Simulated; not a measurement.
# Pb2O: a trial structure relaxed, part 3 of 3

Aim: relax a trial structure of Pb2O and see where it ends, then test the end with a random kick.

DFT PBE, scalar-relativistic, plane waves, PAW.

### 6 Kicked and relaxed without symmetry

Atoms are moved at random (σ = 0.15 Å a coordinate) and the cell is strained at random (σ = 1.5 % a component).

Contents of input.yaml:

```yaml
crystal:
  lattice:
    - [-5.4637916785, 0.0645147813, 0.0598991458]
    - [0.0598991458, 0.0521186712, -5.4583876379]
    - [0.1290295627, -10.8753478263, 0.1042373424]
  atoms:
    - { symbol: Pb, position: [0.7599882803, 0.7736313203, 0.8784282562] }
    - { symbol: Pb, position: [0.8003012222, 0.7748005144, 0.390388831] }
    - { symbol: Pb, position: [0.2547327844, 0.7612792996, 0.6491954712] }
    - { symbol: Pb, position: [0.2519351157, 0.730414793, 0.1348962362] }
    - { symbol: Pb, position: [0.757945971, 0.2025279419, 0.623672577] }
    - { symbol: Pb, position: [0.7137307839, 0.2663568083, 0.1373853991] }
    - { symbol: Pb, position: [0.2518714556, 0.2702423503, 0.8639949442] }
    - { symbol: Pb, position: [0.2160972772, 0.213288051, 0.3557718817] }
    - { symbol: O, position: [0.9969046486, 0.9661173955, 0.9959892171] }
    - { symbol: O, position: [1.0129626177, 0.9969226859, 0.4861022597] }
    - { symbol: O, position: [0.5191627865, 0.5065529101, 0.737356634] }
    - { symbol: O, position: [0.464367057, 0.5378659298, 0.2468182926] }
basis:
  ecutwfc: 420
kpoints:
  mp_grid: { grid: [4, 4, 2] }
hamiltonian:
  xc: pbe
scf:
  occupations: { method: gaussian, width: 0.2 }
  lower_state_search: "off"
output:
  forces: true
  stress: true
  eigenvalues: true
relax:
  adjacent_minimum: "off"
  f_tol: 0.025
  max_steps: 60
  cell: { stress_tol: 0.25 }
```

Run with:

```console
$ dft run input.yaml --threads 1 --pin off --max-ram 2560MiB --backend cpu --events-out ev --progress --plain --runs-dir out
```

The program printed:

```text
Warning: RAYON_NUM_THREADS=1 ignored (pool sized by the plan → 1); use --threads N
Engine: dft, aarch64-unknown-linux-gnu
Pseudopotentials: kind: paw
Pseudopotential: Pb, paw, valence charge 14, recommended cutoff 420 eV (normal), Pb.paw
Pseudopotential: O, paw, valence charge 6, recommended cutoff 420 eV (normal), O.paw
Functional definition: PBE
  parameter kappa = 0.804
  parameter beta = 0.06672455060314922
  exchange = pbe_x(kappa = kappa, mu = beta*pi^2/3)
  correlation = pbe_c(beta = beta)
Crystal: 12 atoms, lattice volume = 324.226 Å³
Basis set: ecut = 420 eV, 6331 PW (Γ), exchange–correlation on 80×80×150 points (8 copies of the dense FFT grid, shifted against one another)
Bands: 82, of which v1, the nominal top of the filled ones, is band 68 counted from 1 (67 counted from 0)
Symmetry: 1 space group operations
Space group: P1 (ITA 1), of the structure as read, at distance tolerance 6.9e-5 Å
k-points: 20 of 32 (time reversal used)
Non-local potential: Pb, projectors of the file, l = 0: 2, l = 1: 2, l = 2: 2, l = 3: 2
Non-local potential: O, projectors of the file, l = 0: 2, l = 1: 2, l = 2: 1
PAW form: soft (Blöchl's): semilocal exchange-correlation on the pseudo side does not see the compensation charge
PAW one-centre angular grid: Pb, 590 points (default); XC on 64 Gauss nodes
PAW one-centre angular grid: O, 110 points (default); XC on 64 Gauss nodes
Initial density: superposition of atomic densities (neutral atoms: chi_scale 0, normalization atom), corrected by the library's trained network
Initial wavefunctions: pseudopotential atomic-orbital guess
Functional: x = pbe(κ = 0.804, μ = 0.2195149727645171), c = pbe(β = 0.06672455060314922)
SCF iter   1: F=—  HF=-97513.894291 eV  |F-HF|=—  |Δ(HF+E_count)|=         —  Δρ=5.39e-3  dr2=8.15e-2  ethr=1.77e-3  ⟨swp⟩=8.2  Hψ=7841  notcnv=0
preconditioner: auto → LDOS  [metal: Δε(μ)=0.033 eV  Ē_g=14.929 eV  σ=0.200 eV  W_gap=0.09  n_scr=64 (ndim 8)  ℏωp=24.0 eV  f_vac=0.012  D(μ)=3.25/eV (n_scr^D=16)  β→1.0]
SCF iter   2: F=—  HF=-97513.890471 eV  |F-HF|=—  |Δ(HF+E_count)|=   3.82e-3  Δρ=2.65e-3  dr2=3.65e-2  ethr=5.99e-5  ⟨swp⟩=2.0  Hψ=3264  notcnv=0
preconditioner: auto → Kerker (q_TF=auto, 2.361 Å⁻¹)  [metal: Δε(μ)=0.029 eV  Ē_g=14.935 eV  σ=0.200 eV  W_gap=0.08  n_scr=64 (ndim 8)  ℏωp=24.0 eV  f_vac=0.008  D(μ)=3.44/eV (n_scr^D=16)  β→0.5]
SCF iter   3: F=—  HF=-97513.885156 eV  |F-HF|=—  |Δ(HF+E_count)|=   5.32e-3  Δρ=7.23e-4  dr2=1.79e-3  ethr=2.68e-5  ⟨swp⟩=2.0  Hψ=2904  notcnv=0
SCF iter   4: F=—  HF=-97513.885322 eV  |F-HF|=—  |Δ(HF+E_count)|=   1.67e-4  Δρ=2.02e-4  dr2=4.23e-4  ethr=1.32e-6  ⟨swp⟩=2.0  Hψ=2030  notcnv=0
SCF iter   5: F=—  HF=-97513.885380 eV  |F-HF|=—  |Δ(HF+E_count)|=   5.74e-5  Δρ=7.24e-5  dr2=5.96e-5  ethr=3.11e-7  ⟨swp⟩=2.1  Hψ=1726  notcnv=0
SCF iter   6: F=—  HF=-97513.885223 eV  |F-HF|=—  |Δ(HF+E_count)|=   1.57e-4  Δρ=2.51e-5  dr2=5.49e-6  ethr=4.38e-8  ⟨swp⟩=2.0  Hψ=1964  notcnv=0
SCF iter   7: F=—  HF=-97513.885224 eV  |F-HF|=—  |Δ(HF+E_count)|=   1.13e-6  Δρ=1.01e-5  dr2=7.27e-7  ethr=4.03e-9  ⟨swp⟩=2.0  Hψ=1967  notcnv=0
SCF iter   8: F=-97513.885224 eV  HF=-97513.885225 eV  |F-HF|=8.91e-9  |Δ(HF+E_count)|=   2.50e-7  Δρ=3.38e-6  dr2=7.72e-8  ethr=7.35e-11  ⟨swp⟩=10.8  Hψ=9556  notcnv=0
SCF 1 converged in 8 iterations: F = -97513.885224 eV  dr2 = 7.72e-8
relax step   1: F+E_penalty+E_count = -97513.88522450 eV  Δ(F+E_penalty+E_count) = +0.000e0 eV  max|allowed force component| = 3.885e0 eV/Å  Δτ_max = 0.0000 Å  P = +4.587 GPa  Ω = 324.226 Å³  (8 SCF iters, dr2 threshold 1.00e-7 eV, accepted)
Crystal: 12 atoms, lattice volume = 332.108 Å³
Basis set: ecut = 420 eV, 6489 PW (Γ), exchange–correlation on 80×80×150 points (8 copies of the dense FFT grid, shifted against one another)
Initial density: handed on by an earlier stage of this run
Initial wavefunctions: those handed on with the density
iter 1 solved again at ethr=1.59e-4 eV; its pass at ethr=3.10e-3 eV (dr2=2.16e-1 eV) is discarded
SCF iter   1: F=—  HF=-97515.625384 eV  |F-HF|=—  |Δ(HF+E_count)|=         —  Δρ=8.80e-3  dr2=2.20e-1  ethr=1.59e-4  ⟨swp⟩=1.4  Hψ=9030  notcnv=0
preconditioner: auto → Kerker (q_TF=auto, 2.351 Å⁻¹)  [metal: Δε(μ)=0.033 eV  Ē_g=14.803 eV  σ=0.200 eV  W_gap=0.09  n_scr=64 (ndim 8)  ℏωp=23.8 eV  f_vac=0.009  D(μ)=3.77/eV (n_scr^D=16)]
SCF iter   2: F=—  HF=-97515.599521 eV  |F-HF|=—  |Δ(HF+E_count)|=   2.59e-2  Δρ=4.55e-3  dr2=8.62e-2  ethr=1.59e-4  ⟨swp⟩=1.2  Hψ=1653  notcnv=0
SCF iter   3: F=—  HF=-97515.588955 eV  |F-HF|=—  |Δ(HF+E_count)|=   1.06e-2  Δρ=1.09e-3  dr2=1.10e-2  ethr=6.34e-5  ⟨swp⟩=2.1  Hψ=2961  notcnv=0
SCF iter   4: F=—  HF=-97515.588488 eV  |F-HF|=—  |Δ(HF+E_count)|=   4.67e-4  Δρ=3.46e-4  dr2=1.13e-3  ethr=8.09e-6  ⟨swp⟩=2.0  Hψ=1893  notcnv=0
SCF iter   5: F=—  HF=-97515.588364 eV  |F-HF|=—  |Δ(HF+E_count)|=   1.23e-4  Δρ=1.43e-4  dr2=1.55e-4  ethr=8.31e-7  ⟨swp⟩=2.0  Hψ=2332  notcnv=0
SCF iter   6: F=—  HF=-97515.588402 eV  |F-HF|=—  |Δ(HF+E_count)|=   3.77e-5  Δρ=6.07e-5  dr2=2.11e-5  ethr=1.14e-7  ⟨swp⟩=2.0  Hψ=2057  notcnv=0
SCF iter   7: F=—  HF=-97515.588408 eV  |F-HF|=—  |Δ(HF+E_count)|=   5.67e-6  Δρ=1.96e-5  dr2=2.96e-6  ethr=1.55e-8  ⟨swp⟩=2.0  Hψ=2048  notcnv=0
SCF iter   8: F=-97515.588409 eV  HF=-97515.588409 eV  |F-HF|=7.03e-8  |Δ(HF+E_count)|=   9.58e-7  Δρ=7.12e-6  dr2=3.82e-7  ethr=8.82e-10  ⟨swp⟩=8.1  Hψ=6841  notcnv=0
SCF 2 converged in 8 iterations: F = -97515.588409 eV  dr2 = 3.82e-7
relax step   2: F+E_penalty+E_count = -97515.58840878 eV  Δ(F+E_penalty+E_count) = -1.703e0 eV  max|allowed force component| = 7.637e-1 eV/Å  Δτ_max = 0.1944 Å  P = +0.477 GPa  Ω = 332.108 Å³  energy of the carried Pulay correction = -7.689e-3 eV  (8 SCF iters, dr2 threshold 1.20e-6 eV, accepted)
Crystal: 12 atoms, lattice volume = 324.963 Å³
Basis set: ecut = 420 eV, 6333 PW (Γ), exchange–correlation on 80×80×150 points (8 copies of the dense FFT grid, shifted against one another)
iter 1 solved again at ethr=7.83e-5 eV; its pass at ethr=3.10e-3 eV (dr2=1.07e-1 eV) is discarded
SCF iter   1: F=—  HF=-97515.869572 eV  |F-HF|=—  |Δ(HF+E_count)|=         —  Δρ=5.09e-3  dr2=1.07e-1  ethr=7.83e-5  ⟨swp⟩=1.2  Hψ=9618  notcnv=0
preconditioner: auto → Kerker (q_TF=auto, 2.360 Å⁻¹)  [metal: Δε(μ)=0.007 eV  Ē_g=14.845 eV  σ=0.200 eV  W_gap=0.02  n_scr=62 (ndim 8)  ℏωp=24.0 eV  f_vac=0.004  D(μ)=3.79/eV (n_scr^D=16)]
SCF iter   2: F=—  HF=-97515.856364 eV  |F-HF|=—  |Δ(HF+E_count)|=   1.32e-2  Δρ=2.74e-3  dr2=4.13e-2  ethr=7.83e-5  ⟨swp⟩=1.0  Hψ=1640  notcnv=0
SCF iter   3: F=—  HF=-97515.851290 eV  |F-HF|=—  |Δ(HF+E_count)|=   5.07e-3  Δρ=5.38e-4  dr2=3.40e-3  ethr=3.04e-5  ⟨swp⟩=2.5  Hψ=2958  notcnv=0
SCF iter   4: F=—  HF=-97515.851006 eV  |F-HF|=—  |Δ(HF+E_count)|=   2.84e-4  Δρ=1.60e-4  dr2=3.16e-4  ethr=2.50e-6  ⟨swp⟩=2.0  Hψ=1703  notcnv=0
SCF iter   5: F=—  HF=-97515.850794 eV  |F-HF|=—  |Δ(HF+E_count)|=   2.11e-4  Δρ=6.88e-5  dr2=3.12e-5  ethr=2.32e-7  ⟨swp⟩=2.0  Hψ=1939  notcnv=0
SCF iter   6: F=—  HF=-97515.850799 eV  |F-HF|=—  |Δ(HF+E_count)|=   4.59e-6  Δρ=2.65e-5  dr2=3.46e-6  ethr=2.29e-8  ⟨swp⟩=2.0  Hψ=2114  notcnv=0
SCF iter   7: F=-97515.850799 eV  HF=-97515.850799 eV  |F-HF|=3.76e-8  |Δ(HF+E_count)|=   5.28e-7  Δρ=1.03e-5  dr2=4.30e-7  ethr=8.82e-10  ⟨swp⟩=8.4  Hψ=7419  notcnv=0
SCF 3 converged in 7 iterations: F = -97515.850799 eV  dr2 = 4.30e-7
relax step   3: F+E_penalty+E_count = -97515.85079923 eV  Δ(F+E_penalty+E_count) = -2.624e-1 eV  max|allowed force component| = 4.250e-1 eV/Å  Δτ_max = 0.1597 Å  P = +0.689 GPa  Ω = 324.963 Å³  energy of the carried Pulay correction = -7.272e-4 eV  (7 SCF iters, dr2 threshold 1.20e-6 eV, accepted)
[... 13 lines left out ...]
relax step   4: F+E_penalty+E_count = -97515.99596894 eV  Δ(F+E_penalty+E_count) = -1.452e-1 eV  max|allowed force component| = 1.785e-1 eV/Å  Δτ_max = 0.2000 Å  P = +0.233 GPa  Ω = 321.780 Å³  energy of the carried Pulay correction = +2.425e-3 eV  (8 SCF iters, dr2 threshold 1.20e-6 eV, accepted)
Crystal: 12 atoms, lattice volume = 319.897 Å³
Basis set: ecut = 420 eV, 6241 PW (Γ), exchange–correlation on 80×80×150 points (8 copies of the dense FFT grid, shifted against one another)
iter 1 solved again at ethr=1.25e-4 eV; its pass at ethr=3.10e-3 eV (dr2=1.70e-1 eV) is discarded
SCF iter   1: F=—  HF=-97516.069834 eV  |F-HF|=—  |Δ(HF+E_count)|=         —  Δρ=6.85e-3  dr2=1.71e-1  ethr=1.25e-4  ⟨swp⟩=1.0  Hψ=8577  notcnv=0
preconditioner: auto → Kerker (q_TF=auto, 2.366 Å⁻¹)  [metal: Δε(μ)=0.066 eV  Ē_g=14.853 eV  σ=0.200 eV  W_gap=0.18  n_scr=62 (ndim 8)  ℏωp=24.2 eV  f_vac=0.004  D(μ)=3.23/eV (n_scr^D=16)]
SCF iter   2: F=—  HF=-97516.047694 eV  |F-HF|=—  |Δ(HF+E_count)|=   2.21e-2  Δρ=3.22e-3  dr2=4.88e-2  ethr=1.25e-4  ⟨swp⟩=1.0  Hψ=1640  notcnv=0
SCF iter   3: F=—  HF=-97516.042428 eV  |F-HF|=—  |Δ(HF+E_count)|=   5.27e-3  Δρ=6.05e-4  dr2=4.86e-3  ethr=3.59e-5  ⟨swp⟩=2.4  Hψ=2941  notcnv=0
SCF iter   4: F=—  HF=-97516.042222 eV  |F-HF|=—  |Δ(HF+E_count)|=   2.05e-4  Δρ=1.72e-4  dr2=5.16e-4  ethr=3.58e-6  ⟨swp⟩=1.1  Hψ=1641  notcnv=0
SCF iter   5: F=—  HF=-97516.041981 eV  |F-HF|=—  |Δ(HF+E_count)|=   2.42e-4  Δρ=6.86e-5  dr2=5.66e-5  ethr=3.79e-7  ⟨swp⟩=2.1  Hψ=1944  notcnv=0
SCF iter   6: F=—  HF=-97516.041984 eV  |F-HF|=—  |Δ(HF+E_count)|=   3.07e-6  Δρ=2.81e-5  dr2=5.10e-6  ethr=4.17e-8  ⟨swp⟩=2.4  Hψ=2250  notcnv=0
SCF iter   7: F=—  HF=-97516.041984 eV  |F-HF|=—  |Δ(HF+E_count)|=   5.10e-7  Δρ=1.28e-5  dr2=1.20e-6  ethr=8.82e-10  ⟨swp⟩=8.6  Hψ=7629  notcnv=0
SCF iter   8: F=-97516.041985 eV  HF=-97516.041985 eV  |F-HF|=4.19e-9  |Δ(HF+E_count)|=   1.53e-7  Δρ=4.28e-6  dr2=8.69e-8  ethr=8.82e-10  ⟨swp⟩=4.2  Hψ=4828  notcnv=0
SCF 5 converged in 8 iterations: F = -97516.041985 eV  dr2 = 8.69e-8
relax step   5: F+E_penalty+E_count = -97516.04198453 eV  Δ(F+E_penalty+E_count) = -4.602e-2 eV  max|allowed force component| = 1.952e-1 eV/Å  Δτ_max = 0.1959 Å  P = -0.382 GPa  Ω = 319.897 Å³  energy of the carried Pulay correction = +4.303e-3 eV  (8 SCF iters, dr2 threshold 1.20e-6 eV, accepted)
Crystal: 12 atoms, lattice volume = 317.666 Å³
Basis set: ecut = 420 eV, 6175 PW (Γ), exchange–correlation on 80×80×150 points (8 copies of the dense FFT grid, shifted against one another)
iter 1 solved again at ethr=1.39e-4 eV; its pass at ethr=3.10e-3 eV (dr2=1.89e-1 eV) is discarded
SCF iter   1: F=—  HF=-97516.109972 eV  |F-HF|=—  |Δ(HF+E_count)|=         —  Δρ=5.17e-3  dr2=1.88e-1  ethr=1.39e-4  ⟨swp⟩=1.1  Hψ=8448  notcnv=0
preconditioner: auto → Kerker (q_TF=auto, 2.369 Å⁻¹)  [metal: Δε(μ)=0.093 eV  Ē_g=14.888 eV  σ=0.200 eV  W_gap=0.25  n_scr=62 (ndim 8)  ℏωp=24.3 eV  f_vac=0.005  D(μ)=3.67/eV (n_scr^D=16)]
SCF iter   2: F=—  HF=-97516.093352 eV  |F-HF|=—  |Δ(HF+E_count)|=   1.66e-2  Δρ=2.53e-3  dr2=7.34e-2  ethr=1.38e-4  ⟨swp⟩=1.0  Hψ=1640  notcnv=0
SCF iter   3: F=—  HF=-97516.085784 eV  |F-HF|=—  |Δ(HF+E_count)|=   7.57e-3  Δρ=5.11e-4  dr2=8.63e-3  ethr=5.40e-5  ⟨swp⟩=1.0  Hψ=1640  notcnv=0
SCF iter   4: F=—  HF=-97516.084970 eV  |F-HF|=—  |Δ(HF+E_count)|=   8.15e-4  Δρ=2.47e-4  dr2=6.86e-4  ethr=6.34e-6  ⟨swp⟩=1.0  Hψ=1640  notcnv=0
SCF iter   5: F=—  HF=-97516.084708 eV  |F-HF|=—  |Δ(HF+E_count)|=   2.62e-4  Δρ=9.43e-5  dr2=8.86e-5  ethr=5.05e-7  ⟨swp⟩=2.0  Hψ=1934  notcnv=0
Step cancelled. What follows is not a result of the run: it is the report of the last solve that finished, which converged after 8 SCF iterations.
Free energy (F): -97516.041985 eV
Harris-Foulkes:  -97516.041985 eV  (|F-HF|=4.19e-9)
Internal energy: -97515.979694 eV  (E = F + TS)
E sigma→0 (E₀):  -97516.010840 eV
Entropy (-TS):   -0.062290 eV (-5.191 meV/atom)
Fermi energy:    8.061749 eV
--- Per-component energies (eV) ---
  E_band       = -569.168793
  E_kinetic    = 2992.773941
  E_local      = -10880.482161  (includes V_loc(G=0)·N_el)
  E_nonlocal   = 2994.482219
  E_hartree    = 4282.176169
  E_xc         = -2054.697244
  E_vxc        = -1426.933838  (∫ρ·V_xc dr)
  E_paw        = -83872.730676  (= ΣΔE_a)
  E_vpaw       = -2813.369011  (= ΣTr[D̂ρ^β])
  E_aug_tail   = 0.009670  (compensation charges beyond the density's cutoff)
  E_ewald      = -10977.511612
  E_smearing   = -0.062290  (= −TS)
  E_closure    = -0.000000  (closes the sum)
  Σ components = -97516.041985   (vs F -97516.041985, Δ=0.00e0)
--- Forces (eV/Å), atoms counted from 1 ---
  atom   1  Pb    -0.12339445    -0.12573148    -0.16184383
  atom   2  Pb    -0.06465513    -0.04161348     0.01673155
  atom   3  Pb    -0.03459683    -0.05827059     0.15276444
  atom   4  Pb     0.00851335     0.07032713     0.01918753
  atom   5  Pb     0.10805193    -0.00640213    -0.04065531
  atom   6  Pb     0.05289961     0.00983636    -0.00737812
  atom   7  Pb     0.01431837     0.01376049    -0.02172311
  atom   8  Pb     0.11132865    -0.09482523     0.09259782
  atom   9  O     -0.03292757     0.07396251     0.02139659
  atom  10  O      0.08646458    -0.00525288     0.06469226
  atom  11  O      0.05386879     0.19523464     0.00654608
  atom  12  O     -0.17991487    -0.03116640    -0.14232749
  max |Σ_I F_I| component: 1.41e-4 eV/Å
--- Stress (GPa, compression-positive) ---
       -0.355601      -0.038404      -0.003975
       -0.038404      -0.729551      -0.054489
       -0.003975      -0.054489      -0.542128
  P = ⅓ Tr σ = -0.5424 GPa (-5.424 kbar)
--- Band table (eV; the first three rows and the last of 20) ---
  k-point 0: bands = ["-10.3190", "-10.0098", "-9.9868", "-9.5780", "-8.7578", "-8.7541", "-8.7164", "-8.7057", "-8.6996", "-8.6686", "-8.6499", "-8.6393", "-8.6327", "-8.6270", "-8.6203", "-8.6151", "-8.6008", "-8.5973", "-8.5871", "-8.5732", "-8.5688", "-8.5559", "-8.5488", "-8.5438", "-8.5323", "-8.5272", "-8.5175", "-8.5118", "-8.5068", "-8.4995", "-8.4914", "-8.4795", "-8.4644", "-8.4501", "-8.4418", "-8.4356", "-8.4214", "-8.4179", "-8.4145", "-8.3983", "-8.2429", "-7.8402", "-7.8130", "-7.6177", "-0.6574", "-0.5162", "-0.2838", "0.5153", "0.5168", "0.6101", "0.6464", "0.7232", "4.2565", "4.3308", "4.3717", "4.4756", "4.6493", "5.2395", "5.5197", "5.6930", "5.7859", "6.4778", "6.6937", "6.8024", "6.8936", "7.4777", "7.6601", "7.7992", "8.7420", "9.0502", "9.5765", "9.7264", "9.8992", "10.0664", "10.1823", "10.1933", "11.5987", "11.6705", "11.9077", "12.0294", "12.2642", "12.5429"]
  k-point 1: bands = ["-10.2701", "-10.1867", "-9.7357", "-9.7079", "-8.7566", "-8.7511", "-8.7159", "-8.7058", "-8.6960", "-8.6763", "-8.6676", "-8.6419", "-8.6340", "-8.6281", "-8.6238", "-8.6045", "-8.5935", "-8.5887", "-8.5781", "-8.5752", "-8.5641", "-8.5584", "-8.5554", "-8.5434", "-8.5369", "-8.5252", "-8.5170", "-8.5158", "-8.5026", "-8.4979", "-8.4854", "-8.4826", "-8.4775", "-8.4549", "-8.4491", "-8.4388", "-8.4284", "-8.4191", "-8.4176", "-8.3977", "-8.0873", "-8.0343", "-7.7332", "-7.6198", "-0.7139", "-0.5064", "0.0387", "0.1077", "0.5211", "0.6117", "0.6620", "0.8002", "4.2478", "4.3214", "4.3816", "4.4833", "4.7766", "5.0892", "5.7310", "5.8710", "6.0605", "6.2864", "6.4776", "6.6080", "6.8464", "7.2382", "7.5863", "7.8987", "8.7202", "8.9975", "9.6473", "9.6680", "9.7712", "10.1051", "10.6526", "10.7688", "11.1639", "11.3147", "12.0674", "12.1654", "12.3102", "12.5347"]
  k-point 2: bands = ["-10.2360", "-10.0087", "-9.9812", "-9.7138", "-8.7558", "-8.7330", "-8.7137", "-8.7017", "-8.6861", "-8.6591", "-8.6544", "-8.6375", "-8.6312", "-8.6252", "-8.6175", "-8.6116", "-8.6067", "-8.5974", "-8.5910", "-8.5805", "-8.5684", "-8.5632", "-8.5477", "-8.5405", "-8.5341", "-8.5326", "-8.5271", "-8.5211", "-8.5148", "-8.5088", "-8.4965", "-8.4875", "-8.4839", "-8.4618", "-8.4567", "-8.4487", "-8.4375", "-8.4316", "-8.4218", "-8.4123", "-8.0494", "-7.8147", "-7.7811", "-7.6466", "-0.7202", "-0.5857", "-0.3761", "0.0809", "0.5720", "0.6760", "0.8460", "1.0003", "4.1908", "4.2891", "4.3122", "4.3735", "4.8085", "5.1529", "5.4231", "5.6918", "6.2181", "6.3179", "6.6716", "6.7577", "6.9999", "7.3955", "7.6477", "7.9938", "8.3278", "8.6829", "8.8233", "9.7399", "10.0239", "10.5100", "10.5982", "10.7426", "11.2036", "11.4204", "11.6716", "12.1497", "12.2318", "12.4274"]
  k-point 19: bands = ["-10.2661", "-10.1822", "-9.7354", "-9.7083", "-8.7414", "-8.7126", "-8.7082", "-8.7047", "-8.6657", "-8.6609", "-8.6387", "-8.6321", "-8.6261", "-8.6212", "-8.6173", "-8.6115", "-8.6113", "-8.6038", "-8.5938", "-8.5773", "-8.5757", "-8.5688", "-8.5619", "-8.5529", "-8.5491", "-8.5401", "-8.5306", "-8.5268", "-8.5180", "-8.5075", "-8.4960", "-8.4948", "-8.4824", "-8.4669", "-8.4657", "-8.4418", "-8.4371", "-8.4332", "-8.4255", "-8.4110", "-8.1066", "-8.0608", "-7.5618", "-7.4573", "-0.5105", "-0.3686", "-0.3041", "-0.2720", "0.0185", "0.1475", "1.2664", "1.5078", "3.8290", "3.9064", "3.9447", "4.1180", "4.2097", "4.4802", "5.7990", "5.9371", "6.4629", "6.6126", "6.6374", "6.7274", "7.1791", "7.2640", "7.3681", "7.5785", "8.0062", "8.1083", "9.8264", "9.9484", "10.6858", "10.7344", "10.8918", "11.1414", "11.1434", "11.9053", "12.1843", "12.3906", "12.4846", "12.6932"]
End of that report.
Error: SIGTERM received: cancelled by the caller after 5 completed SCF iterations
```

Wall time 9.4 min (1 thread of Arm Neoverse N1, shared host).

Time ran out before the run ended; nothing from it is used below.

### 7 Summary of results

What follows sums up all 3 parts. Changes of volume or cell count from the first structure of part 1.

| quantity | value |
| --- | --- |
| symmetry at the end (tolerance 0.05 Å) | space group Pn-3m (No. 224) |
| conventional cell | a = 5.476 Å, b = 5.476 Å, c = 5.476 Å, α = 90.00°, β = 90.00°, γ = 90.00° |
| volume | 27.36 Å³/atom |
| energy over the elements (uncorrected; H, N, O, F and Cl as molecules) | -0.39 eV/atom |
| gap on the mesh | none (metal) |

The symmetry goes from space group P-43m (No. 215) to space group Pn-3m (No. 224), and the volume per atom grows by 5.4 % from the first guess. It lies below the elements, which doesn't yet make it stable: competing phases were not computed in this session. No finished test with a distortion of lower symmetry is shown, so the end may be a saddle point. The runs treat Pb without spin-orbit coupling.
